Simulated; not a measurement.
This script for a geometry optimisation of C₄H₆OSi, SMILES C=C1OC=C[SiH2]1 with the Python package of the program (0.2.0) holds a mistake.

The script, `c4h6osi_opt.py`:
```python
"""Geometry optimisation of C4H6OSi."""

import dft as az
from ase import Atoms
import numpy as np


def main() -> None:
    atoms = Atoms(["C", "C", "O", "C", "C", "Si", "H", "H", "H", "H", "H", "H"], positions=[
        (0.0254, -2.2078, 0.2745),
        (0.0748, -0.8332, 0.2133),
        (0.8412, -0.1185, 1.1079),
        (0.914, 1.2636, 0.8935),
        (0.0968, 1.7307, -0.123),
        (-0.7583, 0.3601, -0.9963),
        (-0.6091, -2.7219, -0.4308),
        (0.5562, -2.7081, 1.0113),
        (1.4543, 1.8256, 1.6343),
        (-0.0188, 2.7726, -0.3646),
        (-0.2852, 0.184, -2.3687),
        (-2.2144, 0.3976, -0.8176),
    ])
    system = az.Crystal.molecule_from_ase(atoms)

    calculation = (
        system.calculation()
        .basis(gaussian="def2-SVP")
        .functional("pbe0")
    )
    symbols = [site.symbol for site in system.cartesian_sites]
    start = np.array([site.position_ang for site in system.cartesian_sites], dtype=float)
    def progress(event):
        if event["event"] == "relax_step":
            row = event["data"]
            print(f"step {row['step']:3d}  E = {row['lagrangian_ev']:.6f} eV  max force {row['allowed_force_max_ev_ang']:.4f} eV/A")


    rep = calculation.relax(force_tolerance=0.005, max_steps=30).session().execute(on_event=progress).report
    end = np.array(rep["positions_ang"])

    for key in ("converged", "free_energy_ev", "reference_energy_ev", "n_frozen", "n_occupied", "n_virtual"):
        print(f"{key:22s} {rep[key]}")

    print("final positions (A) and the move of each atom")
    for symbol, xyz, old in zip(symbols, end, start):
        print(f"{symbol:2s} {xyz[0]:10.5f} {xyz[1]:10.5f} {xyz[2]:10.5f}   {np.linalg.norm(xyz - old):7.4f}")

    charges = rep["charge_distribution"]
    dipole = np.array(charges["dipole_moment_e_ang"]) * 4.803205
    print("dipole (D): {:.3f} {:.3f} {:.3f}, length {:.3f}".format(*dipole, np.linalg.norm(dipole)))
    print("atom  Mulliken   Lowdin")
    for symbol, m, l in zip(symbols, charges["mulliken_charges_e"], charges["lowdin_charges_e"]):
        print(f"{symbol:4s} {m:9.3f} {l:8.3f}")


if __name__ == "__main__":
    main()
```

```console
$ python c4h6osi_opt.py
Traceback (most recent call last):
  File "c4h6osi_opt.py", line 57, in <module>
    main()
    ~~~~^^
  File "c4h6osi_opt.py", line 38, in main
    rep = calculation.relax(force_tolerance=0.005, max_steps=30).session().execute(on_event=progress).report
          ^^^^^^^^^^^^^^^^^^^^^^^^^^^^^^^^^^^^^^^^^^^^^^^^^^^^^^^^^^^^^^^^^^^^^^^^
  ...
AttributeError: 'dft.Session' object has no attribute 'execute'
```
(Library frames cut from the traceback.)

Why does it end like this?

The fault: a session has to be planned before it's executed. The cap on steps that the faulty run carried goes too. The change:

```diff
--- before
+++ after
@@ -37,3 +37,3 @@
 
-    rep = calculation.relax(force_tolerance=0.005, max_steps=30).session().execute(on_event=progress).report
+    rep = calculation.relax(force_tolerance=0.005).session().plan().execute(on_event=progress).report
     end = np.array(rep["positions_ang"])
```

After the fix:

```console
$ python c4h6osi_opt.py
step   1  E = -14150.853512 eV  max force 3.7803 eV/A
step   2  E = -14151.166435 eV  max force 1.3361 eV/A
step   3  E = -14151.195719 eV  max force 1.0105 eV/A
step   4  E = -14151.283627 eV  max force 0.1511 eV/A
step   5  E = -14151.281772 eV  max force 0.2950 eV/A
step   6  E = -14151.285900 eV  max force 0.1171 eV/A
step   7  E = -14151.287083 eV  max force 0.0192 eV/A
step   8  E = -14151.287164 eV  max force 0.0248 eV/A
step   9  E = -14151.287179 eV  max force 0.0107 eV/A
step  10  E = -14151.287186 eV  max force 0.0051 eV/A
step  11  E = -14151.287187 eV  max force 0.0008 eV/A
converged              True
free_energy_ev         -14151.28721613042
reference_energy_ev    -14151.28721613042
n_frozen               0
n_occupied             [26, 26]
n_virtual              [92, 92]
final positions (A) and the move of each atom
C     0.03223   -2.16755    0.30382    0.0503
C     0.07612   -0.83790    0.19331    0.0206
O     0.86094   -0.11945    1.08172    0.0328
C     0.82791    1.21757    0.87427    0.0995
C     0.09395    1.77064   -0.10885    0.0425
Si   -0.75765    0.38838   -0.99779    0.0283
H    -0.57757   -2.75692   -0.38262    0.0674
H     0.60092   -2.69180    1.07737    0.0814
H     1.45870    1.74754    1.59410    0.0879
H     0.08779    2.85103   -0.25091    0.1745
H    -0.37531    0.17793   -2.42823    0.1082
H    -2.25111    0.36522   -0.92240    0.1157
dipole (D): -0.093 0.386 -0.164, length 0.430
atom  Mulliken   Lowdin
C       -0.103   -0.035
C       -0.073   -0.171
O       -0.284    0.148
C        0.181   -0.031
C       -0.325   -0.212
Si       0.504    0.385
H        0.058    0.017
H        0.065    0.017
H        0.052    0.009
H        0.055    0.022
H       -0.064   -0.075
H       -0.064   -0.075
```

Notes:
- Total energies depend on the basis set; only differences at equal settings carry meaning.
- The end point is the stationary point reached from this start; no frequency run checks that it is a minimum, and the basis set is modest.
- The Löwdin charges here are taken after orthogonalising the functions within each atom; they differ from plain Löwdin charges, and their signs can be unphysical.
- Timing: 43 s on 1 thread of Intel(R) Xeon(R) 6975P-C (Granite Rapids), with other jobs on the host, peak memory 0.36 GiB.

(Lines on the test bed's own set-up are left out of the output.)
